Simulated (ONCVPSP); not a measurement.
# Pseudopotential generation for selenium: ONCV, PBE

Do these settings give a usable potential? It is generated, then checked for transferability, scattering, ghosts and hardness.

Program: ONCVPSP 4.0.1.1 (patched build). Reference atom: PBE, scalar-relativistic, spherical and spin-unpolarised. All values are calculated.

### 1 Starting point

The settings as typed:

| Property | Result |
| --- | --- |
| element | selenium (Se, Z = 34) |
| type | optimised norm-conserving Vanderbilt (ONCV) |
| frozen core | [Ne] |
| valence charge | 24 |
| reference configuration | 3s2 3p6 3d10 4s2 4p4 |
| partial waves | 3s+4s: rc 0.80 bohr, ncon 4, nbas 8, qcut 14.7 1/bohr, 2 projectors; 3p+4p: rc 0.85 bohr, ncon 5, nbas 8, qcut 19.8 1/bohr, 2 projectors; 3d: rc 0.70 bohr, ncon 4, nbas 8, qcut 24.5 1/bohr, 3 projectors, debl 0.9 Ha |
| local potential | polynomial inside 0.60 bohr (lpopt 4, dvloc0 0 Ha) |
| core correction | polynomial model core, fcfact 0.3 |

The nodes and maxima of the atom's own shells, from an earlier all-electron run, set the scale for the radii.

All-electron outer shells of the reference configuration (PBE, scalar-relativistic, ld1.x):

| shell | level (eV) | outermost node (bohr) | outermost maximum (bohr) |
| --- | --- | --- | --- |
| 2s | -1607.20 | 0.06 | 0.17 |
| 2p | -1413.61 | – | 0.13 |
| 3s | -213.51 | 0.24 | 0.50 |
| 3p | -152.98 | 0.21 | 0.50 |
| 3d | -53.12 | – | 0.45 |
| 4s | -17.29 | 0.70 | 1.51 |
| 4p | -6.51 | 0.74 | 1.82 |

### 2 The generation run

The input, Se.dat:

```
# ATOM AND REFERENCE CONFIGURATION
# atsym  z   nc   nv     iexc    psfile
  Se 34.00    3    5        4      upf
#
#   n    l    f
    1    0    2.00
    2    0    2.00
    2    1    6.00
    3    0    2.00
    3    1    6.00
    3    2   10.00
    4    0    2.00
    4    1    4.00
#
# PSEUDOPOTENTIAL AND OPTIMIZATION
# lmax
    2
#
#   l,   rc,      ep,       ncon, nbas, qcut
    0    0.80    0.00    4    8   14.70
    1    0.85    0.00    5    8   19.80
    2    0.70    0.00    4    8   24.50
#
# LOCAL POTENTIAL
# lloc, lpopt,  rc(5),   dvloc0
    4    4    0.60    0.00
#
# VANDERBILT-KLEINMAN-BYLANDER PROJECTORs
# l, nproj, debl
    0    2    1.40
    1    2    2.70
    2    3    0.90
#
# MODEL CORE CHARGE
# icmod, fcfact, rcfact
    1    0.30    0.00
#
# LOG DERIVATIVE ANALYSIS
# epsh1, epsh2, depsh
   -9.00    5.00    0.04
#
# OUTPUT GRID
# rlmax, drl
    6.00    0.01
#
# TEST CONFIGURATIONS
# ncnf
    4
# nvcnf
#   n    l    f
    5
    3    0    2.00
    3    1    6.00
    3    2   10.00
    4    0    2.00
    4    1    3.00
#
    5
    3    0    2.00
    3    1    6.00
    3    2   10.00
    4    0    2.00
    4    1    2.00
#
    5
    3    0    2.00
    3    1    6.00
    3    2   10.00
    4    0    2.00
    4    1    1.00
#
    5
    3    0    1.00
    3    1    6.00
    3    2   10.00
    4    0    2.00
    4    1    4.00
#
```

Launch:

```console
$ oncvpsp.x < Se.dat > Se.out
```

What the program wrote to Se.out (without the consistency checks and plot data):

```text
ONCVPSP  (Optimized Norm-Conservinng Vanderbilt PSeudopotential)
scalar-relativistic version 4.0.1.1, modified

#   n    l    f        energy (Ha)
    1    0    2.00    -4.5955541E+02
    2    0    2.00    -5.9063462E+01
    2    1    6.00    -5.1949331E+01
    3    0    2.00    -7.8464607E+00
    3    1    6.00    -5.6219110E+00
    3    2   10.00    -1.9523039E+00
    4    0    2.00    -6.3530042E-01
    4    1    4.00    -2.3929200E-01

Reference configufation results
  iterations    24
  all-electron total energy (Ha)   -2.42996348D+03

Begin loop to  construct optimized pseudo wave functions
and semi-local pseudopoentials for all angular momenta

Calculating optimized projector #   1

 for l=   0

    Fraction of norm inside rc  0.860610
    Optimizing pswf for qcut=  14.70 a_B^-1,  ecut= 107.98 Ha
    Residual kinetic energy error=  2.35D-05 Ha

    Energy error per electron        Cutoff
         Ha          eV             Ha
         0.01000     0.27211       70.94
         0.00100     0.02721       86.78
         0.00010     0.00272       99.19
         0.00001     0.00027      175.52

Calculating optimized projector #   2

 for l=   0

    Fraction of norm inside rc  0.045474
    Optimizing pswf for qcut=  14.70 a_B^-1,  ecut= 107.98 Ha
    Residual kinetic energy error=  1.20D-05 Ha

    Energy error per electron        Cutoff
         Ha          eV             Ha
         0.01000     0.27211       58.40
         0.00100     0.02721       80.02
         0.00010     0.00272       95.61
         0.00001     0.00027      110.29

Calculating optimized projector #   1

 for l=   1

    Fraction of norm inside rc  0.868023
    Optimizing pswf for qcut=  19.80 a_B^-1,  ecut= 196.07 Ha
    Residual kinetic energy error=  3.13D-07 Ha

    Energy error per electron        Cutoff
         Ha          eV             Ha
         0.01000     0.27211       54.92
         0.00100     0.02721      120.53
         0.00010     0.00272      149.30
         0.00001     0.00027      170.14

Calculating optimized projector #   2

 for l=   1

    Fraction of norm inside rc  0.029791
    Optimizing pswf for qcut=  19.80 a_B^-1,  ecut= 196.07 Ha
    Residual kinetic energy error=  3.98D-08 Ha

    Energy error per electron        Cutoff
         Ha          eV             Ha
         0.01000     0.27211       40.49
         0.00100     0.02721       56.13
         0.00010     0.00272      121.69
         0.00001     0.00027      151.66

WARNING wellstate: negative energy specified for n= 4 l=  2
WARNING scattering state with energy  0.25000000
WARNING will be used for the first projector

   Wellstate for l =  2  n =  4
     eigenvalue =   0.2500
     asymptotic potential =   0.7500
     half-point radius =  6.1574

   Wellstate for l =  2  n =  5
     eigenvalue =   1.1500
     asymptotic potential =   1.6500
     half-point radius =  4.4299

Calculating optimized projector #   1

 for l=   2

    Fraction of norm inside rc  0.667341
    Optimizing pswf for qcut=  24.52 a_B^-1,  ecut= 300.55 Ha
    Residual kinetic energy error=  2.62D-07 Ha

    Energy error per electron        Cutoff
         Ha          eV             Ha
         0.01000     0.27211      184.85
         0.00100     0.02721      220.18
         0.00010     0.00272      247.98
         0.00001     0.00027      269.98

Calculating optimized projector #   2

 for l=   2

    Fraction of norm inside rc  0.013454
    Optimizing pswf for qcut=  24.52 a_B^-1,  ecut= 300.55 Ha
    Residual kinetic energy error=  1.33D-08 Ha

    Energy error per electron        Cutoff
         Ha          eV             Ha
         0.01000     0.27211      118.17
         0.00100     0.02721      167.17
         0.00010     0.00272      207.54
         0.00001     0.00027      239.80

Calculating optimized projector #   3

 for l=   2

    Fraction of norm inside rc  0.022425
    Optimizing pswf for qcut=  24.52 a_B^-1,  ecut= 300.55 Ha
    Residual kinetic energy error=  3.50D-08 Ha

    Energy error per electron        Cutoff
         Ha          eV             Ha
         0.01000     0.27211      134.56
         0.00100     0.02721      180.95
         0.00010     0.00272      219.31
         0.00001     0.00027      249.68

Construct Vanderbilt / Kleinmman-Bylander projectors

B matrix Hermiticity error, ll=   0
   1   2    1.7672E-03

  Orthonormal projector coefficients  3.1410E+01  4.8252E+00

B matrix Hermiticity error, ll=   1
   1   2    9.3517E-04

  Orthonormal projector coefficients  9.0572E+00  1.3443E+00

B matrix Hermiticity error, ll=   2
   1   2    2.1399E-04
   1   3   -4.0617E-04
   2   3    1.9129E-05

  Orthonormal projector coefficients -5.7285E+01 -2.3240E+01 -4.1105E+00

Model core correction analysis
  based on d2Exc/dn_idn_j

d2excae - all-electron derivatives

   -4.799747D-02   -4.473553D-02   -3.619345D-02   -2.236975D-03
   -1.432906D-03
   -4.486699D-02   -4.342167D-02   -3.533751D-02   -2.063682D-03
   -1.415245D-03
   -3.657866D-02   -3.561410D-02   -3.476095D-02   -1.759073D-03
   -1.199280D-03
   -2.601660D-03   -2.444210D-03   -2.106795D-03   -2.034101D-04
   -1.187673D-04
   -1.555165D-03   -1.544204D-03   -1.319928D-03   -1.226349D-04
   -7.901994D-05

d2excps - pseudofunction derivatives with no core correction

   -4.701675D-02   -4.526383D-02   -4.112770D-02   -2.248825D-03
   -1.536054D-03
   -4.539508D-02   -4.377177D-02   -3.978252D-02   -2.128682D-03
   -1.455679D-03
   -4.151247D-02   -4.005881D-02   -3.807956D-02   -2.212912D-03
   -1.469555D-03
   -2.613334D-03   -2.509111D-03   -2.560574D-03   -2.095988D-04
   -1.282962D-04
   -1.658244D-03   -1.584587D-03   -1.590169D-03   -1.321638D-04
   -8.259487D-05

rms 2nd derivative error    2.014446E-03

Polynomial model core charge

d2excps - pseudofunction derivatives with core correction

   -4.498790D-02   -4.372302D-02   -3.906283D-02   -1.990524D-03
   -1.405461D-03
   -4.385432D-02   -4.272290D-02   -3.823911D-02   -1.927337D-03
   -1.362714D-03
   -3.944758D-02   -3.851539D-02   -3.597026D-02   -1.962582D-03
   -1.346823D-03
   -2.354997D-03   -2.307679D-03   -2.310158D-03   -1.786897D-04
   -1.124656D-04
   -1.527630D-03   -1.491593D-03   -1.467405D-03   -1.163324D-04
   -7.514602D-05

rms 2nd derivative error    1.366052E-03

Pseudoatom total energy -372.156810

Diagnostic tests using Vanderbilt-Kleinman-Bylander pseudopotentials
  1 or more projectors used as specified by nproj input data

   l    rcore       rmatch      e in        delta e   norm test  slope test

   0   0.8009584   0.8252772  -7.8464607  -0.0000166   1.0003546   1.0003772
   0   0.8009584   0.8252772  -0.6353004   0.0000577   1.0001815   1.0001505

   1   0.8503344   0.8761524  -5.6219110   0.0000515   1.0003094   1.0003617
   1   0.8503344   0.8761524  -0.2392920   0.0000429   1.0002462   1.0001727

   2   0.7021896   0.7235095  -1.9523039  -0.0001622   1.0003001   1.0002851
   2   0.7021896   0.7235095   0.2500000  -0.0001608   1.0005646   1.0005646
   2   0.7021896   0.7235095   1.1500000  -0.0001520   1.0006225   1.0006225

 Testing for bound ghosts
   n   l    E NL Schr. Eq   E Basis Diag.   E Cutoff

   1   0       -7.846477       -7.846436    410.26
   2   0       -0.635243       -0.198794    410.26

   2   1       -5.621860       -5.621784    419.72
   3   1       -0.239249        0.301107    419.72

   3   2       -1.952466       -1.938878    898.51

 Testing for highly-localized positive-energy ghosts
       l    <radius>/rc     E Basis Diag.   E Cutoff

Test configuration 0

   n   l     f        eae           eps        diff
   1   0  2.0000 -459.55540933
   2   0  2.0000  -59.06346228
   2   1  6.0000  -51.94933099
   3   0  2.0000   -7.84646070   -7.84647728   -1.66D-05
   3   1  6.0000   -5.62191104   -5.62185955    5.15D-05
   3   2 10.0000   -1.95230395   -1.95246618   -1.62D-04
   4   0  2.0000   -0.63530042   -0.63524272    5.77D-05
   4   1  4.0000   -0.23929200   -0.23924911    4.29D-05

    Total energies and differences
      AE_ref= -2.42996348D+03  AE_tst= -2.42996348D+03  dif=  0.00D+00
      PS_ref= -3.72156810D+02  PS_tst= -3.72156810D+02  dif= -3.41D-13
      PSP excitation error=  3.41D-13

Test configuration 1

   n   l     f        eae           eps        diff
   1   0  2.0000 -459.94626711
   2   0  2.0000  -59.45124352
   2   1  6.0000  -52.33751397
   3   0  2.0000   -8.23244357   -8.23240328    4.03D-05
   3   1  6.0000   -6.00783338   -6.00768741    1.46D-04
   3   2 10.0000   -2.33760164   -2.33775723   -1.56D-04
   4   0  2.0000   -0.98705246   -0.98697261    7.98D-05
   4   1  3.0000   -0.56618812   -0.56611919    6.89D-05

    Total energies and differences
      AE_ref= -2.42996348D+03  AE_tst= -2.42956493D+03  dif=  3.99D-01
      PS_ref= -3.72156810D+02  PS_tst= -3.71758253D+02  dif=  3.99D-01
      PSP excitation error= -7.06D-06

Test configuration 2

   n   l     f        eae           eps        diff
   1   0  2.0000 -460.40626776
   2   0  2.0000  -59.90500246
   2   1  6.0000  -52.79205652
   3   0  2.0000   -8.68249154   -8.68237396    1.18D-04
   3   1  6.0000   -6.45771085   -6.45740855    3.02D-04
   3   2 10.0000   -2.78616712   -2.78634174   -1.75D-04
   4   0  2.0000   -1.38307407   -1.38297029    1.04D-04
   4   1  2.0000   -0.93578866   -0.93568729    1.01D-04

    Total energies and differences
      AE_ref= -2.42996348D+03  AE_tst= -2.42881713D+03  dif=  1.15D+00
      PS_ref= -3.72156810D+02  PS_tst= -3.71010427D+02  dif=  1.15D+00
      PSP excitation error= -4.01D-05

Test configuration 3

   n   l     f        eae           eps        diff
   1   0  2.0000 -460.92534538
   2   0  2.0000  -60.41417354
   2   1  6.0000  -53.30244946
   3   0  2.0000   -9.18567668   -9.18545394    2.23D-04
   3   1  6.0000   -6.96057891   -6.96004366    5.35D-04
   3   2 10.0000   -3.28692252   -3.28714069   -2.18D-04
   4   0  2.0000   -1.81255605   -1.81242092    1.35D-04
   4   1  1.0000   -1.33821102   -1.33806313    1.48D-04

    Total energies and differences
      AE_ref= -2.42996348D+03  AE_tst= -2.42768273D+03  dif=  2.28D+00
      PS_ref= -3.72156810D+02  PS_tst= -3.69875970D+02  dif=  2.28D+00
      PSP excitation error= -9.39D-05

Test configuration 4

   n   l     f        eae           eps        diff
   1   0  2.0000 -460.67980936
   2   0  2.0000  -60.06636068
   2   1  6.0000  -52.96255414
   3   0  1.0000   -8.72078544   -8.72295074   -2.17D-03
   3   1  6.0000   -6.48795947   -6.48770100    2.58D-04
   3   2 10.0000   -2.79853873   -2.80149982   -2.96D-03
   4   0  2.0000   -1.09061020   -1.09066339   -5.32D-05
   4   1  4.0000   -0.63515303   -0.63504466    1.08D-04

    Total energies and differences
      AE_ref= -2.42996348D+03  AE_tst= -2.42169117D+03  dif=  8.27D+00
      PS_ref= -3.72156810D+02  PS_tst= -3.63881123D+02  dif=  8.28D+00
      PSP excitation error= -3.38D-03
```

Run time: 7.9 s. Hardware: 1 thread of Neoverse-N1, shared host.

The projector energies used in the d channel were -1.952, 0.250, 1.150 Ha; the program set a typed value aside.

Partial waves on a coarse radial grid (AE all-electron, PS pseudo):

```csv
r (bohr),3p AE,3p PS
0.042,-0.3878,0.0249
0.085,-0.7264,0.0998
0.128,-0.6974,0.2199
0.170,-0.4155,0.3730
0.212,-0.0236,0.5506
0.255,0.3857,0.7437
0.298,0.7429,0.9325
0.340,1.0172,1.0983
0.382,1.2125,1.2335
0.425,1.3377,1.3322
0.467,1.3985,1.3869
0.510,1.4110,1.4018
0.552,1.3860,1.3810
0.595,1.3337,1.3319
0.638,1.2631,1.2627
0.680,1.1832,1.1830
0.722,1.0975,1.0973
0.765,1.0078,1.0075
0.807,0.9211,0.9208
0.850,0.8352,0.8349
0.892,0.7553,0.7551
0.935,0.6787,0.6785
0.977,0.6091,0.6089
1.020,0.5436,0.5435
1.062,0.4851,0.4850
1.105,0.4308,0.4307
```

Densities times 4π (e/bohr³); a dash where the program caps the true core:

```csv
r (bohr),pseudo valence,true core,model core
0.042,14.35,–,1289
0.128,55.37,–,1067
0.212,147.4,670.4,521.6
0.298,212.4,119.3,119
0.382,200.3,19.6,19.6
0.467,149.9,3.01,3.01
0.552,100.2,0.4525,0.4525
0.638,62.49,0.06566,0.06566
0.722,38.01,0.01001,0.01001
0.807,22.79,0.001508,0.001508
0.892,13.89,0.0002262,0.0002262
0.977,8.8,3.425e-05,3.425e-05
1.062,5.901,5.198e-06,5.198e-06
```

### 3 The configuration tests of the same run

Energies count from the reference configuration 3s2 3p6 3d10 4s2 4p4; the error is all-electron less pseudo.

| valence configuration | charge | ΔE all-electron (eV) | error AE − PS (meV) |
| --- | --- | --- | --- |
| 3s2 3p6 3d10 4s2 4p3 | +1 | 10.845 | -0.2 |
| 3s2 3p6 3d10 4s2 4p2 | +2 | 31.194 | -1.1 |
| 3s2 3p6 3d10 4s2 4p1 | +3 | 62.062 | -2.6 |
| 3s1 3p6 3d10 4s2 4p4 | +1 | 225.101 | -92 |

### 4 Does it scatter like the atom?

Taken from the files of the generation run. The phase is arctan(r·R′/R) of the radial function R, unwrapped, with energies in Ha. A pole is an energy at which the radial function vanishes at the test radius. The pseudo phase is shifted by a multiple of π to meet the all-electron one at the reference energy. Levels narrower than the energy grid can be missing from the poles. The last column is the largest difference on the grid between −0.5 and +0.5 Ha.

```tsv
channel	radius (bohr)	reference (Ha)	poles AE	poles PS	window around the reference with phases within 0.05 rad (Ha)	largest difference near zero (rad)
s	0.81	-0.64	-4.47	-4.47	the whole range	0.000
p	0.86	-0.24	-3.10	-3.10	the whole range	0.000
d	0.71	-1.95	2.85	2.85	the whole range	0.000
```

Phases (rad) along the scan:

```csv
E (Ha),s AE,s PS,d AE,d PS
-8.96,2.132,2.132,0.874,0.874
-8.24,1.953,1.953,0.792,0.792
-7.52,1.830,1.830,0.684,0.684
-6.80,1.742,1.742,0.539,0.539
-6.08,1.676,1.676,0.346,0.346
-5.36,1.623,1.623,0.093,0.093
-4.64,1.580,1.580,-0.205,-0.205
-3.92,1.542,1.542,-0.508,-0.508
-3.20,1.509,1.509,-0.769,-0.769
-2.48,1.479,1.479,-0.973,-0.973
-1.76,1.450,1.450,-1.125,-1.125
-1.04,1.422,1.422,-1.241,-1.241
-0.32,1.393,1.393,-1.330,-1.330
0.40,1.364,1.364,-1.402,-1.402
1.12,1.334,1.334,-1.460,-1.460
1.84,1.300,1.300,-1.511,-1.511
2.56,1.264,1.264,-1.554,-1.554
3.28,1.222,1.222,-1.594,-1.594
4.00,1.173,1.173,-1.631,-1.631
4.72,1.115,1.115,-1.665,-1.665
```

### 5 Plane-wave cutoff and ghosts

Read off the output, the cutoffs (Ha) at which the residual kinetic energy of the hardest occupied pseudo-wave falls to 1 and 0.1 mHa per electron: 220 Ha and 248 Ha.

The program's own ghost test: no bound ghost flagged; no localised positive-energy state flagged.

Cutoff (Ha) at which the first wave of each channel reaches a given error (Ha per electron):

```csv
error,s,p,d
1.0e-02,70.9,54.9,184.8
3.2e-03,79.8,99.6,204.0
1.0e-03,86.8,120.5,220.2
3.2e-04,93.7,136.3,235.4
1.0e-04,99.2,149.3,248.0
3.2e-05,106.5,160.5,260.2
1.0e-05,175.5,170.1,270.0
```

### 6 Outcome

| quantity | value |
| --- | --- |
| cutoffs for 1 and 0.1 mHa per electron, occupied waves | 220 Ha and 248 Ha |
| bound ghosts | none found |
| GHOST(+) flags | none at low energy |
| largest test error (AE − PS) | -92 meV, for 3s1 3p6 3d10 4s2 4p4 |
| largest phase difference near zero energy, channels read | 0.000 rad |
| rms error of d²Exc/dn², without and with the model core | 2.01 and 1.37 mHa |
| projector energies reset by the program | d: -1.952, 0.250, 1.150 Ha |

The worst unpolarised test, 3s1 3p6 3d10 4s2 4p4, is off by 92 meV on 225.1 eV; by total energies transferability rates as fair. That test lies far up in energy; among those under 40 eV, nearer to bonding, the largest error is 1.1 meV. The potential is very hard: the looser tolerance needs 220 Ha. At the looser tolerance the 3d wave is the slowest; 3p needs 121 Ha. No bound ghost shows below the valence levels. Near zero energy the phases of the channels with partial waves agree within 0.001 rad. All of this concerns the isolated atom, not yet a solid.
